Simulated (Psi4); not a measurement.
**WCl6 (SMILES Cl[W](Cl)(Cl)(Cl)(Cl)Cl): wB97M-V/def2-SVP (core potential)**

Aim: the vertical ionisation energy of WCl6 at wB97M-V/def2-SVP (core potential), from 2 runs. 

The calculation is run with Psi4 1.11.

### 1 Starting point

The species is WCl6 (7 atoms), meant as a singlet with charge 0. SMILES: `Cl[W](Cl)(Cl)(Cl)(Cl)Cl`. The shape is that of a PBE0-D4/def2-TZVP optimisation.

Bond lengths: Cl1–W2 2.287 Å, W2–Cl3 2.287 Å, W2–Cl4 2.287 Å, W2–Cl5 2.287 Å, W2–Cl6 2.287 Å, W2–Cl7 2.287 Å. Some angles: Cl1–W2–Cl3 90.0°, Cl1–W2–Cl4 90.0°, Cl1–W2–Cl5 180.0°, Cl1–W2–Cl6 90.0°, Cl1–W2–Cl7 90.0°, Cl3–W2–Cl4 180.0°, Cl3–W2–Cl5 90.0°, Cl3–W2–Cl6 90.0°, Cl3–W2–Cl7 90.0°, Cl4–W2–Cl5 90.0°.

### 2 The energy at wB97M-V/def2-SVP (core potential)

Input file job.py:

```python
import psi4

psi4.set_memory('2200 MB')
psi4.set_num_threads(1)
psi4.set_output_file('psi4.out', False)

geom = psi4.geometry("""
0 1
Cl    -2.48402609    -2.77778402     2.19019258
W      0.00000000     0.00000000     0.00000000
Cl     2.10309510     0.99210622     3.64363763
Cl    -2.10315179    -0.99210622    -3.64359984
Cl     2.48406389     2.77774623    -2.19023037
Cl    -2.84417010     3.15965987     0.78142065
Cl     2.84420789    -3.15962208    -0.78143955
units au
symmetry c1
""")

options = {'basis': 'def2-SVP', 'puream': True, 'e_convergence': 1e-09, 'd_convergence': 1e-08, 'scf_type': 'pk', 'dft_radial_points': 99, 'dft_spherical_points': 590}
psi4.set_options(options)

E, wfn = psi4.energy("WB97M-V", return_wfn=True)
print(f'total energy {E:.8f} hartree = {E * 27.211386:.5f} eV')
```

The run is started by

```sh
python job.py
```

psi4.out:

```text
[...]
    !!!  WARNING: ECP capability is in beta. Please check occupations closely.  !!!
[...]
  Running in c1 symmetry.
[...]
  Nuclear repulsion =  997.990865284863958
[...]
  Multiplicity = 1
[...]
  Nalpha       = 58
  Nbeta        = 58
[...]
    Number of basis functions: 140
[...]
   @RKS iter   1: -2826.82052083394910    1.28707e-01   7.26129e-03 ADIIS/DIIS
[...]
   @RKS iter  14: -2827.42679517926899   -3.45608e-11   5.65069e-09 DIIS
[...]
    Orbital Energies [Eh]
    ---------------------
    Doubly Occupied:
       1A   -101.877909     2A   -101.877898     3A   -101.877896
       4A   -101.877829     5A   -101.877826     6A   -101.877825
       7A     -9.678984     8A     -9.678982     9A     -9.678972
      10A     -9.678967    11A     -9.678965    12A     -9.678964
      13A     -7.387002    14A     -7.387001    15A     -7.386976
      16A     -7.386976    17A     -7.386975    18A     -7.386951
      19A     -7.383504    20A     -7.383502    21A     -7.383500
      22A     -7.383499    23A     -7.383497    24A     -7.383496
      25A     -7.383495    26A     -7.383495    27A     -7.383492
      28A     -7.383483    29A     -7.383481    30A     -7.383480
      31A     -3.318379    32A     -1.946260    33A     -1.946259
      34A     -1.946258    35A     -1.000160    36A     -0.969537
[...]
  @RKS Final Energy: -2827.42679517926899
   => Energetics <=
    Nuclear Repulsion Energy =            997.9908652848639576
    One-Electron Energy =               -5913.9979235845312360
    Two-Electron Energy =                2223.8997394286288909
    DFT Exchange-Correlation Energy =    -135.7752907223191698
    Empirical Dispersion Energy =           0.0000000000000000
    VV10 Nonlocal Energy =                  0.4558144140882641
    Total Energy =                      -2827.4267951792689928
[...]
 Multipole Moments:
 ------------------------------------------------------------------------------------
     Multipole            Electronic (a.u.)      Nuclear  (a.u.)        Total (a.u.)
 ------------------------------------------------------------------------------------
 L = 1.  Multiply by 2.5417464519 to convert [e a0] to [Debye]
 Dipole X            :         -0.0001466            0.0001266           -0.0000200
 Dipole Y            :         -0.0000145            0.0000000           -0.0000145
 Dipole Z            :          0.0001374           -0.0001266            0.0000108
 Magnitude           :                                                    0.0000269
[...]
```

On the terminal:

```text
total energy -2827.42679518 hartree = -76938.20191 eV
```

Run time: 98 s. Hardware: 1 thread of Intel Xeon 6975P-C (Granite Rapids), shared host; peak memory 1.5 GiB.

### 3 The doublet cation

Input file job.inp:

```
memory 2.2 GB

molecule geom {
  1 2
  Cl    -1.314490    -1.469940     1.159000
  W      0.000000     0.000000     0.000000
  Cl     1.112910     0.525000     1.928130
  Cl    -1.112940    -0.525000    -1.928110
  Cl     1.314510     1.469920    -1.159020
  Cl    -1.505070     1.672020     0.413510
  Cl     1.505090    -1.672000    -0.413520
  symmetry c1
}

set globals {
  basis                def2-SVP
  reference            uks
  puream               true
  e_convergence        1e-09
  d_convergence        1e-08
  scf_type             pk
  dft_radial_points    99
  dft_spherical_points 590
  maxiter              100
}

energy("wb97m-v")
```

The run is started by

```sh
psi4 -i job.inp -o job.out -n 1
```

job.out:

```text
[...]
    !!!  WARNING: ECP capability is in beta. Please check occupations closely.  !!!
[...]
  Running in c1 symmetry.
[...]
  Nuclear repulsion =  997.990864722118772
[...]
  Multiplicity = 2
[...]
  Nalpha       = 58
  Nbeta        = 57
[...]
    Number of basis functions: 140
[...]
   @UKS iter   1: -2826.36701853789737    6.19489e-01   7.30625e-03 DIIS/ADIIS
[...]
   @UKS iter  48: -2827.00275740543566   -2.04636e-11   8.93621e-09 DIIS
[...]
   @S^2 Observed:                7.636670416E-01
[...]
    Orbital Energies [Eh]
    ---------------------
    Alpha Occupied:
       1A   -102.093660     2A   -102.093652     3A   -102.093580
       4A   -102.093577     5A   -102.058630     6A   -102.058556
       7A     -9.892974     8A     -9.892965     9A     -9.892948
      10A     -9.892940    11A     -9.858747    12A     -9.858733
      13A     -7.603204    14A     -7.603196    15A     -7.603181
      16A     -7.603170    17A     -7.599612    18A     -7.599589
      19A     -7.599581    20A     -7.599568    21A     -7.595503
      22A     -7.595494    23A     -7.595483    24A     -7.595470
      25A     -7.566420    26A     -7.566411    27A     -7.563435
      28A     -7.563432    29A     -7.563426    30A     -7.563424
      31A     -3.499598    32A     -2.129029    33A     -2.129029
      34A     -2.125659    35A     -1.200713    36A     -1.176065
[...]
  @UKS Final Energy: -2827.00275740543566
   => Energetics <=
    Nuclear Repulsion Energy =            997.9908647221187721
    One-Electron Energy =               -5891.3106760555629080
    Two-Electron Energy =                2201.4221124458567829
    DFT Exchange-Correlation Energy =    -135.5585099073092579
    Empirical Dispersion Energy =           0.0000000000000000
    VV10 Nonlocal Energy =                  0.4534513894603479
    Total Energy =                      -2827.0027574054356592
[...]
 Multipole Moments:
 ------------------------------------------------------------------------------------
     Multipole            Electronic (a.u.)      Nuclear  (a.u.)        Total (a.u.)
 ------------------------------------------------------------------------------------
 L = 1.  Multiply by 2.5417464519 to convert [e a0] to [Debye]
 Dipole X            :         -0.0003462            0.0001266           -0.0002196
 Dipole Y            :         -0.0000899            0.0000000           -0.0000899
 Dipole Z            :          0.0002743           -0.0001266            0.0001477
 Magnitude           :                                                    0.0002795
[...]
```

It took 6.1 min on 1 thread of Intel Xeon 6975P-C (Granite Rapids), shared host; peak memory 1.5 GiB.

### 4 Results

At wB97M-V/def2-SVP (core potential):

```
                                          quantity           value
                        singlet WCl6: total energy  -2827.42680 Eh
                       singlet WCl6: dipole moment          0.00 D
                         singlet WCl6: HOMO energy       -11.39 eV
                         singlet WCl6: LUMO energy        -3.44 eV
                       singlet WCl6: HOMO–LUMO gap         7.96 eV
                      doublet cation: total energy  -2827.00276 Eh
doublet cation: HOMO energy (highest over α and β)       -16.24 eV
 doublet cation: LUMO energy (lowest over α and β)       -11.68 eV
                              doublet cation: ⟨S²⟩           0.764
vertical ionisation energy (to the doublet cation)       11.539 eV
```

What this shows: Removing an electron at fixed nuclei costs 11.54 eV (1113 kJ/mol). The negative HOMO energy of the first species, 11.39 eV, lies 0.14 eV below that difference.
